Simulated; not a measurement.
# ZrSc2N3: one candidate structure, part 2 of 3

Where does ZrSc2N3 go from the start given, ScCo3B2 type (P6/mmm, No. 191)?

DFT PBE, scalar-relativistic, plane waves, PAW. Earlier steps stand in the parts before.

## (4) Changed: pseudopotentials.kind paw, pseudopotentials.source jth

Contents of input.yaml:

```yaml
crystal:
  lattice:
    - [5.6409828345, 0.0, 0.0]
    - [-2.8204914172, 4.885234437, 0.0]
    - [0.0, 0.0, 2.8915352933]
  atoms:
    - { symbol: Zr, position: [0.0, 0.0, 0.0] }
    - { symbol: Sc, position: [0.3333333333, 0.6666666667, 0.0] }
    - { symbol: Sc, position: [0.6666666667, 0.3333333333, 0.0] }
    - { symbol: "N", position: [0.5, 0.0, 0.5] }
    - { symbol: "N", position: [0.5, 0.5, 0.5] }
    - { symbol: "N", position: [0.0, 0.5, 0.5] }
basis:
  ecutwfc: 420
kpoints:
  mp_grid: { grid: [12, 12, 12] }
hamiltonian:
  xc: pbe
  pseudopotentials: { kind: paw, source: jth }
scf:
  occupations: { method: gaussian, width: 0.1 }
output:
  forces: true
  eigenvalues: true
  stress: true
```

Launch:

```console
> dft run input.yaml --threads 1 --pin off --max-ram 2560MiB --backend cpu --events-out ev --progress --plain --runs-dir out
```

Output, shortened:

```text
Warning: basis.ecutwfc = 420 eV is below the records' recommended 1350 eV, and the density's cutoff is lower with it unless basis.ecutrho_ratio is high enough to keep the records' density cutoff: compare with a run at a higher cutoff
Warning: <dir> the checks of this Zr dataset prove no rule for summing its radial tables, as where they were carried onto another mesh than they were made on, and Gregory's rule is taken, under which a leading mesh point left out moves its sums only by what lay on the interval it spanned. [...]
Warning: <dir> the checks of this Sc dataset prove no rule for summing its radial tables, as where they were carried onto another mesh than they were made on, and Gregory's rule is taken, under which a leading mesh point left out moves its sums only by what lay on the interval it spanned. [...]
Warning: <dir> the checks of this N dataset prove no rule for summing its radial tables, as where they were carried onto another mesh than they were made on, and Gregory's rule is taken, under which a leading mesh point left out moves its sums only by what lay on the interval it spanned. [...]
Warning: RAYON_NUM_THREADS=1 ignored (pool sized by the plan → 1); use --threads N
[...]
SCF iter  12: F=-9604.213343 eV  HF=-9604.213343 eV  |F-HF|=9.74e-9  |Δ(HF+E_count)|=   1.57e-7  Δρ=4.37e-6  dr2=1.53e-8  ethr=2.04e-10  ⟨swp⟩=13.8  Hψ=22118  notcnv=0
[...]
SCF converged after 12 iterations
Free energy (F): -9604.213343 eV
[...]
E sigma→0 (E₀):  -9604.206433 eV
Entropy (-TS):   -0.013821 eV (-2.304 meV/atom)
Fermi energy:    11.835791 eV
[...]
--- Forces (eV/Å), atoms counted from 1 ---
  atom   1  Zr    -0.00000000     0.00000000     0.00000000
  atom   2  Sc     0.00000000    -0.00000000     0.00000000
  atom   3  Sc     0.00000000     0.00000000     0.00000000
  atom   4  N     -0.00000000    -0.00000000     0.00000000
  atom   5  N      0.00000000     0.00000000     0.00000000
  atom   6  N      0.00000000     0.00000000     0.00000000
[...]
--- Stress (GPa, compression-positive) ---
       -0.067184       0.000000       0.000000
        0.000000      -0.067184       0.000000
        0.000000       0.000000      -0.210628
  P = ⅓ Tr σ = -0.1150 GPa (-1.150 kbar)
--- Band table (eV; the first three rows and the last of 133) ---
[...]
```

Wall time 20 s (1 thread of Arm Neoverse V2, shared host); peak memory 0.47 GiB.

```tsv
run	ending	energy change	pressure (GPa)	gap (eV)	force (eV/Å)	cycles	time
step 3	converged	-	0.0	0.00	0.00	-	2.7 min
variant	converged	not comparable	-0.1	0.00	0.00	12	20 s
```

After a change of potentials the difference of the totals has no physical meaning; pressure, gap, moments and forces, where computed, barely move. The cutoff is far under what these potentials recommend, so these values carry a basis error that can be large.

(Continued in part 3 of 3.)
